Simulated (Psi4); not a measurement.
# BHBrCl (SMILES ClBBr): levels of theory compared

Aim: a comparison of 5 runs (B3LYP/STO-3G, wB97M-D3(BJ)/6-31G, B3LYP/6-31G*, UB1B95/cc-pVTZ, MP2/cc-pVTZ) of BHBrCl. 

The calculation is run with Psi4 1.11.

4 further runs of the same task are left out: 4 for a known fault of the program.

### Step 1. The molecule

BHBrCl has 4 atoms, charge 0, and is taken as a singlet. As SMILES, `ClBBr`. The shape is that of a PBE0-D4/def2-TZVP optimisation.

Bond lengths: Cl1–B2 1.730 Å, B2–Br3 1.896 Å, B2–H4 1.186 Å. Angles: Cl1–B2–Br3 121.0°, Cl1–B2–H4 120.0°, Br3–B2–H4 119.0°.

### Step 2. Energy and forces at B3LYP/STO-3G (run 1)

input.dat reads:

```
memory 1600 mb

molecule system {
  Cl    -2.98784598    -1.06958499     0.31652913
  B     -0.01833034     0.20087789    -0.18519316
  Br     2.88995816    -1.25628993     1.31543836
  H      0.22090898     2.01123551    -1.48513576
  units au
  symmetry c1
}

set basis STO-3G
set puream true
set e_convergence 1e-09
set d_convergence 1e-08
set scf_type pk
set dft_radial_points 99
set dft_spherical_points 590

energy_value, wavefunction = gradient('b3lyp', return_wfn=True)
oeprop(wavefunction, 'LOWDIN_CHARGES', 'MAYER_INDICES', 'QUADRUPOLE')
```

Run with:

```console
psi4 -i input.dat -o output.dat -n 1
```

output.dat:

```text
[...]
  Running in c1 symmetry.
[...]
  Nuclear repulsion =  187.288101120429559
[...]
  Multiplicity = 1
[...]
  Nalpha       = 29
  Nbeta        = 29
[...]
    Number of basis functions: 33
[...]
   @RKS iter   1: -3026.27105461060046   -1.45095e+00   1.10074e-02 ADIIS/DIIS
[...]
   @RKS iter   9: -3026.38947468589276    0.00000e+00   6.67799e-10 DIIS
[...]
  @RKS Final Energy: -3026.38947468589276
   => Energetics <=
    Nuclear Repulsion Energy =            187.2881011204295589
    One-Electron Energy =               -4596.7859375496373104
    Two-Electron Energy =                1483.1834440104528312
    DFT Exchange-Correlation Energy =    -100.0750822671380433
    Empirical Dispersion Energy =           0.0000000000000000
    VV10 Nonlocal Energy =                  0.0000000000000000
    Total Energy =                      -3026.3894746858923099
[...]
  -Total Gradient:
     Atom            X                  Y                   Z
    ------   -----------------  -----------------  -----------------
       1        0.029698158411     0.009547778716    -0.002689578510
       2       -0.043611215539    -0.009074421032     0.000303686079
       3        0.010592657765    -0.007019246120     0.006727377569
       4        0.003307814769     0.006520643125    -0.004324715637
[...]
 Multipole Moments:
 ------------------------------------------------------------------------------------
     Multipole            Electronic (a.u.)      Nuclear  (a.u.)        Total (a.u.)
 ------------------------------------------------------------------------------------
 L = 1.  Multiply by 2.5417464519 to convert [e a0] to [Debye]
 Dipole X            :          6.7723339           -6.4586616            0.3136723
 Dipole Y            :         -1.6673382            1.8124857            0.1451475
 Dipole Z            :          2.2218213           -2.2828828           -0.0610616
 Magnitude           :                                                    0.3509795
 L = 2.  Multiply by 1.3450342976 to convert [e a0^2] to [Debye ang]
 Quadrupole XX       :       -428.6925686          400.9048443          -27.7877243
 Quadrupole XY       :         20.7014818          -21.0455039           -0.3440221
[...]
```

Wall time 3.3 s (1 thread of INTEL XEON PLATINUM 8581C at 2.30GHz (Emerald Rapids), shared host); peak memory 0.35 GiB.

### Step 3. A single-point energy at wB97M-D3(BJ)/6-31G (IEF-PCM chlorobenzene) (run 2)

calc.inp reads:

```
memory 1600 mb

molecule {
  0 1
  Cl
  B 1 1.729675
  Br 2 1.895709 1 121.00716
  H 2 1.186169 1 119.99343 3 179.99861
  symmetry c1
}

set reference rks
set scf_type pk
set print 2
set puream true
set pcm true

pcm = {
  Units = Angstrom
  Medium {
    SolverType = IEFPCM
    Solvent = Chlorobenzene
  }
  Cavity {
    Type = GePol
    RadiiSet = UFF
    Scaling = False
    Area = 0.5
    Mode = Implicit
  }
}

energy("wb97m-d3bj/6-31G")
print_variables()
```

Run with:

```console
psi4 -n 1 calc.inp calc.out
```

calc.out:

```text
[...]
  Running in c1 symmetry.
[...]
  Nuclear repulsion =  187.288080596215963
[...]
  Multiplicity = 1
[...]
  Nalpha       = 29
  Nbeta        = 29
[...]
      Number of basis functions:        51
[...]
   @RKS iter   1: -3059.28127691875625   -1.41064e+00   2.52810e-02 DIIS/ADIIS
[...]
   @RKS iter   8: -3059.51352626784546   -4.76398e-08   3.69071e-07 DIIS
[...]
    Orbital Energies [Eh]
    ---------------------
    Doubly Occupied:
       1A   -483.431685     2A   -101.886088     3A    -62.779407
       4A    -56.469763     5A    -56.467630     6A    -56.466897
       7A     -9.670458     8A     -8.879895     9A     -7.373680
      10A     -7.367853    11A     -7.365385    12A     -7.021777
      13A     -6.664988    14A     -6.656522    15A     -6.653684
      16A     -2.722068    17A     -2.719440    18A     -2.717585
      19A     -2.710593    20A     -2.710486    21A     -1.002236
      22A     -0.925173    23A     -0.631139    24A     -0.539143
      25A     -0.515731    26A     -0.480621    27A     -0.419142
      28A     -0.414044    29A     -0.399296
[...]
  @RKS Final Energy: -3059.51352626784546
   => Energetics <=
    Nuclear Repulsion Energy =            187.2880805962159627
    One-Electron Energy =               -4624.3898743530071442
    Two-Electron Energy =                1475.5725001492648971
    DFT Exchange-Correlation Energy =     -97.9784222151849349
    Empirical Dispersion Energy =          -0.0036722222841159
    VV10 Nonlocal Energy =                  0.0000000000000000
    PCM Polarization Energy =              -0.0021382228500933
    Total Energy =                      -3059.5135262678454637
[...]
 Multipole Moments:
 ------------------------------------------------------------------------------------
     Multipole            Electronic (a.u.)      Nuclear  (a.u.)        Total (a.u.)
 ------------------------------------------------------------------------------------
 L = 1.  Multiply by 2.5417464519 to convert [e a0] to [Debye]
 Dipole X            :         -0.0000286            0.0000252           -0.0000034
 Dipole Y            :         -4.8850122            5.2008046            0.3157925
 Dipole Z            :          5.0470021           -4.8127552            0.2342469
 Magnitude           :                                                    0.3931876
[...]
```

Run time: 6 s. Hardware: 1 thread of INTEL XEON PLATINUM 8581C at 2.30GHz (Emerald Rapids), shared host; peak memory 0.47 GiB.

Runs 3 to 4 aren't shown in full; the table further down has their settings and results.

### Step 4. The energy at MP2/cc-pVTZ (density fitting, density fitting for correlation) (run 5)

bbrclh_ase.py reads:

```python
import numpy as np
from ase.calculators.psi4 import Psi4
from ase import Atoms

mol = Atoms(['Cl', 'B', 'Br', 'H'], positions=[
    [-1.581100, -0.566000, 0.167500],
    [-0.009700, 0.106300, -0.098000],
    [1.529300, -0.664800, 0.696100],
    [0.116900, 1.064300, -0.785900],
])
calc = Psi4(atoms=mol, method='mp2', basis='cc-pVTZ', memory='1600MB', num_threads=1, charge=0, multiplicity=1, label='psi4-calc', reference='rhf')
calc.psi4.set_options({'scf_type': 'disk_df', 'freeze_core': True, 'mp2_type': 'df', 'guess': 'core', 'maxiter': 80})
mol.calc = calc

print(f'energy: {mol.get_potential_energy():.6f} eV')
```

Run with:

```console
python bbrclh_ase.py
```

psi4-calc.dat:

```text
[...]
  Running in c1 symmetry.
[...]
  Nuclear repulsion =  187.288101137380011
[...]
  Multiplicity = 1
[...]
  Nalpha       = 29
  Nbeta        = 29
[...]
    Number of basis functions: 121
[...]
   @DF-RHF iter   1: -2973.35988800601717   -2.97336e+03   6.79031e-02 ADIIS/DIIS
[...]
   @DF-RHF iter  17: -3057.32628842513850   -1.27329e-11   5.98080e-09 DIIS
[...]
    Orbital Energies [Eh]
    ---------------------
    Doubly Occupied:
       1A   -490.032631     2A   -104.853886     3A    -65.173759
       4A    -58.528468     5A    -58.527989     6A    -58.527677
       7A    -10.581140     8A     -9.848031     9A     -8.047682
      10A     -8.046564    11A     -8.046173    12A     -7.720842
      13A     -7.458050    14A     -7.454644    15A     -7.453257
      16A     -3.200992    17A     -3.199365    18A     -3.197622
      19A     -3.193571    20A     -3.193434    21A     -1.138904
      22A     -1.037698    23A     -0.701631    24A     -0.588491
      25A     -0.553140    26A     -0.511760    27A     -0.456861
      28A     -0.440816    29A     -0.426661
[...]
  @DF-RHF Final Energy: -3057.32628842513850
   => Energetics <=
    Nuclear Repulsion Energy =            187.2881011373800106
    One-Electron Energy =               -4624.9452990083054829
    Two-Electron Energy =                1380.3309094457863466
    Total Energy =                      -3057.3262884251389551
[...]
 Multipole Moments:
 ------------------------------------------------------------------------------------
     Multipole            Electronic (a.u.)      Nuclear  (a.u.)        Total (a.u.)
 ------------------------------------------------------------------------------------
 L = 1.  Multiply by 2.5417464519 to convert [e a0] to [Debye]
 Dipole X            :          6.4364040           -6.4586616           -0.0222576
 Dipole Y            :         -1.5852705            1.8124857            0.2272153
 Dipole Z            :          2.1120804           -2.2828828           -0.1708024
 Magnitude           :                                                    0.2851239
[...]
```

On the terminal:

```text
energy: -83208.035621 eV
```

Run time: 3.9 s. Hardware: 1 thread of INTEL XEON PLATINUM 8581C at 2.30GHz (Emerald Rapids), shared host; peak memory 0.49 GiB.

### Step 5. All runs side by side

| run | level | task | integration grid | energy (Eh) | dipole moment (D) | HOMO energy (eV) | LUMO energy (eV) | wall time |
| --- | --- | --- | --- | --- | --- | --- | --- | --- |
| 1 | B3LYP/STO-3G | gradient | 99 radial × 590 angular | -3026.389475 | 0.89 | -5.94 | 0.54 | 3.3 s |
| 2 | wB97M-D3(BJ)/6-31G (IEF-PCM chlorobenzene) | energy | 75 radial × 302 angular | -3059.513526 | 1.00 | -10.87 | 0.35 | 6 s |
| 3 | B3LYP/6-31G* (Cartesian functions) | energy | 99 radial × 590 angular | -3059.599045 | 0.50 | -8.31 | -1.92 | 5.1 s |
| 4 | UB1B95/cc-pVTZ (density fitting) | gradient | 75 radial × 302 angular | -3060.338853 | 0.41 | -8.63 | -1.76 | 16 s |
| 5 | MP2/cc-pVTZ (density fitting, density fitting for correlation) | energy | – | -3057.838934 | – | -11.61 | 1.78 | 3.9 s |

### Step 6. What came out

| quantity | value |
| --- | --- |
| run 5: total energy | -3057.83893 Eh |
| run 5: HOMO energy (Hartree–Fock orbitals) | -11.61 eV |
| run 5: LUMO energy (Hartree–Fock orbitals) | 1.78 eV |
| run 5: HOMO–LUMO gap (Hartree–Fock orbitals) | 13.39 eV |
| run 5: correlation energy (15 core orbitals frozen) | -512.6 mEh |

In words: Over runs 1, 2, 3, 4 the dipole moment (its size) runs from 0.41 D (UB1B95/cc-pVTZ) to 1.00 D (wB97M-D3(BJ)/6-31G). The two ends differ in method and basis and solvent. Over runs 1, 2, 3, 4 the HOMO–LUMO gap runs from 6.39 eV (B3LYP/6-31G*) to 11.22 eV (wB97M-D3(BJ)/6-31G). Totals of different functionals can't be ranked against each other. In run 1 the basis is minimal, so the values are rough. All runs together took 35 s, the longest 16 s.
